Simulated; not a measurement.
# AlAsH6S: search for a transition state

Is there a first-order saddle for this four-centre ligand exchange, which should form Al1–As6, S2–H5 and break Al1–S2, H5–As6, and which two structures does it connect?

Method: PBE0-D4, def2-SVP first, then def2-TZVP; program: unnamed code, Gaussian basis.

### 1 Where the work starts

The guess: 9 atoms, charge 0, spin multiplicity 1.

Atoms are counted from 1 here; the program's logs count them from 0.

Bond lengths: Al1–S2 2.637 Å, Al1–H3 1.551 Å, Al1–H4 1.544 Å, Al1–H5 1.865 Å, Al1–As6 2.805 Å, S2–H7 1.337 Å, As6–H8 1.507 Å, As6–H9 1.534 Å. Angles: S2–Al1–H3 104.5°, S2–Al1–H4 121.8°, S2–Al1–H5 43.0°, S2–Al1–As6 87.8°, H3–Al1–H4 118.1°, H3–Al1–H5 122.0°, H3–Al1–As6 119.0°, H4–Al1–H5 119.8°, H4–Al1–As6 102.6°, H5–Al1–As6 44.8°, Al1–S2–H7 82.3°, Al1–As6–H8 110.4°, Al1–As6–H9 63.5°, H8–As6–H9 89.1°.

Coordinates:

```
atom     x (Å)     y (Å)     z (Å)
 Al1  -0.93810   0.17490  -0.73600
  S2   1.31080   1.53880  -0.93090
  H3  -0.79740  -0.95600  -1.78800
  H4  -2.30670   0.87740  -0.60020
  H5   0.46700   0.65440   0.39220
 As6  -0.25820  -0.35640   1.93280
  H7   1.78380   0.35560  -1.33510
  H8   1.20230  -0.71320   2.04120
  H9  -0.46350  -1.57540   1.02400
```

Distances that are to change: Al1–As6 2.80 Å, S2–H5 1.80 Å, Al1–S2 2.64 Å, H5–As6 1.98 Å.

### 2 Relaxing the guess with the reacting distances held

File hold/in.yaml:

```yaml
crystal:
  periodic: [false, false, false]
  atoms:
    - {symbol: Al, position_ang: [-0.938100, 0.174900, -0.736000]}
    - {symbol: S, position_ang: [1.310800, 1.538800, -0.930900]}
    - {symbol: H, position_ang: [-0.797400, -0.956000, -1.788000]}
    - {symbol: H, position_ang: [-2.306700, 0.877400, -0.600200]}
    - {symbol: H, position_ang: [0.467000, 0.654400, 0.392200]}
    - {symbol: As, position_ang: [-0.258200, -0.356400, 1.932800]}
    - {symbol: H, position_ang: [1.783800, 0.355600, -1.335100]}
    - {symbol: H, position_ang: [1.202300, -0.713200, 2.041200]}
    - {symbol: H, position_ang: [-0.463500, -1.575400, 1.024000]}
basis:
  gaussian: {orbitals: def2-SVP}
hamiltonian: {xc: pbe0, dispersion: d4}
relax: {f_tol: 0.08, max_steps: 120, escape_saddle: false, constraints: [{distance: [0, 5]}, {distance: [1, 4]}, {distance: [0, 1]}, {distance: [4, 5]}]}
```

The command line of these runs was not kept.

The runs that follow: Saddle search in the small basis; Saddle search in triple zeta; Checking the order of the point; Relaxing after a step of 0.30 Å one way along the mode; Relaxing after a step of 0.30 Å the other way along the mode.

What does the calculation give? Wanted: imaginary mode; barrier from the start side; barrier from the end side; energy of the step; pairs that change; zero-point energy at the saddle.

**Answer**, as computed:

| quantity | value |
| --- | --- |
| imaginary mode | 830i cm⁻¹ |
| barrier from the start side | 0.777 eV |
| barrier from the end side | 0.643 eV |
| energy of the step | +0.134 eV |
| pairs that change | Al1–As6 formed, S2–H5 formed, Al1–S2 loosened, H5–As6 broken |
| zero-point energy at the saddle | 1.202 eV |

**Reading.** One imaginary mode, 830i cm⁻¹, makes this a first-order saddle. The two relaxations end on the structures that were planned. A bond meant to break is only loosened at the end: the products stay bound as an adduct. At PBE0-D4/def2-TZVP the electronic barrier is 0.777 eV, about 30 kT at 298 K, and the step runs 0.134 eV uphill.

Cost: 7 timed runs behind this (inputs of 9 atoms) took 1.3 s to 1.8 min of wall time each (median 64 s), on 4 threads (processor not recorded). Of these: PBE0-D4/def2-SVP, 22 s; PBE0-D4/def2-TZVP (2 runs), 45 to 79 s each; PBE0-D4/def2-TZVP vibrational analysis, 1.8 min. This isn't a like-for-like benchmark. The program was a development build.
